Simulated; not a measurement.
# GaH3S2Si: reading failed and doubtful runs

Aim: try 3 inputs for GaH3S2Si as typed, read how each ends, and find what has to change.

The runs use an electronic-structure code, Gaussian basis; the settings change from run to run.

**1. The molecule**

The structure was relaxed beforehand with PBE0-D4 in a triple-zeta def2 set.

SMILES `[SiH2]1S[S][GaH]1`, 7 atoms, charge 0, spin multiplicity 1.

Atoms are counted from 1 here; the program's logs count them from 0.

Bond lengths: Si1–S2 2.165 Å, Si1–Ga4 2.390 Å, Si1–H5 1.489 Å, Si1–H6 1.489 Å, S2–S3 2.110 Å, S3–Ga4 2.224 Å, Ga4–H7 1.557 Å. Angles: S2–Si1–Ga4 86.7°, S2–Si1–H5 111.6°, S2–Si1–H6 111.6°, Ga4–Si1–H5 118.8°, Ga4–Si1–H6 119.0°, H5–Si1–H6 107.4°, Si1–S2–S3 94.9°, S2–S3–Ga4 92.5°, Si1–Ga4–S3 86.0°, Si1–Ga4–H7 150.2°, S3–Ga4–H7 123.8°.

As a file:

```xyz
7
charge 0, multiplicity 1
Si   -0.75292    0.64698    0.40807
S    -0.06793   -0.86450    1.79851
S     1.30987   -1.73187    0.45582
Ga    0.78616   -0.29540   -1.15947
H    -0.50138    2.02111    0.92369
H    -2.21390    0.52909    0.14560
H     1.44011   -0.30541   -2.57223
```

**2. Input 1**

in.yaml

```yaml
crystal:
  periodic: [false, false, false]
  atoms:
    - {symbol: Si, position_ang: [-0.752919, 0.646980, 0.408071]}
    - {symbol: S, position_ang: [-0.067934, -0.864502, 1.798510]}
    - {symbol: S, position_ang: [1.309867, -1.731870, 0.455822]}
    - {symbol: Ga, position_ang: [0.786159, -0.295399, -1.159471]}
    - {symbol: H, position_ang: [-0.501375, 2.021106, 0.923689]}
    - {symbol: H, position_ang: [-2.213899, 0.529088, 0.145603]}
    - {symbol: H, position_ang: [1.440111, -0.305413, -2.572234]}
basis:
  gaussian: {orbitals: x2c-TZVPPall, fitting: {mean_field: cc-pVTZ-jkfit}}
total_charge: -1
magnetization: {spin_polarized: true, initial_magnetization: 1}
hamiltonian: {xc: {name: CCSD(T)}}
```

On the command line:

```
dft run in.yaml --threads 4 --pin off --events-out ev --progress --plain --max-ram 10444MiB
```

Log:

```text
Error: YAML parse error: error: line 15 column 19: hamiltonian.xc: no functional is named "CCSD(T)"; the names, which are not case-sensitive, are SVWN5, SPW92, PBE, PBE0, PBEsol, revPBE, revPBE0, RPBE, rPW86-PBE, HSE06, wPBEh, LC-wPBE, HISS, HF, BLYP, B3LYP, B3LYP5, BHLYP, CAM-B3LYP, r2SCAN, r2SCANh, r2SCAN0, r2SCAN50, B97, wB97, wB97X, wB97X-V, B97M-V, wB97M-V, B2PLYP, B2GP-PLYP, PBE0-DH, PBE-QIDH
  --> <input>:15:19
   |
13 | total_charge: -1
14 | magnetization: {spin_polarized: true, initial_magnetization: 1}
15 | hamiltonian: {xc: {name: CCSD(T)}}
   |                   ^ hamiltonian.xc: no functional is named "CCSD(T)"; the names, which are not case-sensitive, are SVWN5, SPW92, PBE, PBE0, PBEsol, revPBE, revPBE0, RPBE, rPW86-PBE, HSE06, wPBEh, LC-wPBE, HISS, HF, BLYP, B3LYP, B3LYP5, BHLYP, CAM-B3LYP, r2SCAN, r2SCANh, r2SCAN0, r2SCAN50, B97, wB97, wB97X, wB97X-V, B97M-V, wB97M-V, B2PLYP, B2GP-PLYP, PBE0-DH, PBE-QIDH
```

Wall time 0.05 s (4 threads of Arm Neoverse V2, shared host).

**Diagnosis.** The program refused the input. The method's name isn't one that the program takes here. It also asks for charge -1 and multiplicity 2, another species or state than the molecule above. Fix: set xc to hf, put the coupled-cluster method under correlation, and drop any dispersion key, and set charge and spin to those of the species named.

**3. Input 2**

in.yaml

```yaml
crystal:
  periodic: [false, false, false]
  atoms:
    - {symbol: Si, position_ang: [-0.752919, 0.646980, 0.408071]}
    - {symbol: S, position_ang: [-0.067934, -0.864502, 1.798510]}
    - {symbol: S, position_ang: [1.309867, -1.731870, 0.455822]}
    - {symbol: Ga, position_ang: [0.786159, -0.295399, -1.159471]}
    - {symbol: H, position_ang: [-0.501375, 2.021106, 0.923689]}
    - {symbol: H, position_ang: [-2.213899, 0.529088, 0.145603]}
    - {symbol: H, position_ang: [1.440111, -0.305413, -2.572234]}
basis:
  gaussian: {orbitals: aug-cc-pVTZ, fitting: {mean_field: cc-pVTZ-jkfit}}
magnetization: {spin_polarized: true, initial_magnetization: 1}
hamiltonian: {xc: {name: SPW92}}
```

The command is unchanged.

Log:

```text
Error: a molecule whose nuclei and cores have a total charge of 80 cannot have a net charge of 0 together with 1 unpaired electrons
```

Wall time 0.05 s (4 threads of Arm Neoverse V2, shared host).

What is wrong: Refused before any calculation. The number of unpaired electrons doesn't fit the electron count. Fix: make charge and initial_magnetization agree: an even electron count takes an even number of unpaired electrons.

**4. Input 3**

in.yaml

```yaml
crystal:
  periodic: [false, false, false]
  atoms:
    - {symbol: Si, position_ang: [-0.752919, 0.646980, 0.408071]}
    - {symbol: S, position_ang: [-0.067934, -0.864502, 1.798510]}
    - {symbol: S, position_ang: [1.309867, -1.731870, 0.455822]}
    - {symbol: Ga, position_ang: [0.786159, -0.295399, -1.159471]}
    - {symbol: H, position_ang: [-0.501375, 2.021106, 0.923689]}
    - {symbol: H, position_ang: [-2.213899, 0.529088, 0.145603]}
    - {symbol: H, position_ang: [1.440111, -0.305413, -2.572234]}
basis:
  gaussian: {orbitals: def2-TZVPD, nuclear_model: gaussian}
hamiltonian: {xc: {name: B3LYP5}, pseudopotentials: {relativity: none}}
scf: {lower_state_search: light}
multiplicity: 3
```

The command is unchanged.

Log:

```text
Error: YAML parse error: error: line 15 column 1: unknown field `multiplicity`, expected one of crystal, accuracy, basis, kpoints, hamiltonian, magnetization, projection, total_charge, correlation, batch, efield, external_charges, scf, relax, neb, saddle, md, ramp, phonons, dielectric, real_time, elastic, magnetic_configurations, gw, evaluate, workflow, output, checkpoint, execution
  --> <input>:15:1
   |
13 | hamiltonian: {xc: {name: B3LYP5}, pseudopotentials: {relativity: …
14 | scf: {lower_state_search: light}
15 | multiplicity: 3
   | ^ unknown field `multiplicity`, expected one of crystal, accuracy, basis, kpoints, hamiltonian, magnetization, projection, total_charge, correlation, batch, efield, external_charges, scf, relax, neb, saddle, md, ramp, phonons, dielectric, real_time, elastic, magnetic_configurations, gw, evaluate, workflow, output, checkpoint, execution
```

Run time: 0.05 s. Hardware: 4 threads of Arm Neoverse V2, shared host.

What is wrong: Refused before any calculation. The input holds a key that doesn't belong there. Fix: remove the key, or spell it as the input reference has it.

**5. How the tries ended**

| input | level | ended | cause | time |
| --- | --- | --- | --- | --- |
| 1 | CCSD(T)/x2c-TZVPPall | refused | the method's name isn't one that the program takes here | 0.05 s |
| 2 | SPW92/aug-cc-pVTZ | refused | the number of unpaired electrons doesn't fit the electron count | 0.05 s |
| 3 | B3LYP5/def2-TZVPD | refused | the input holds a key that doesn't belong there | 0.05 s |

**Reading.** 3 refused. A refusal costs next to no computing time.
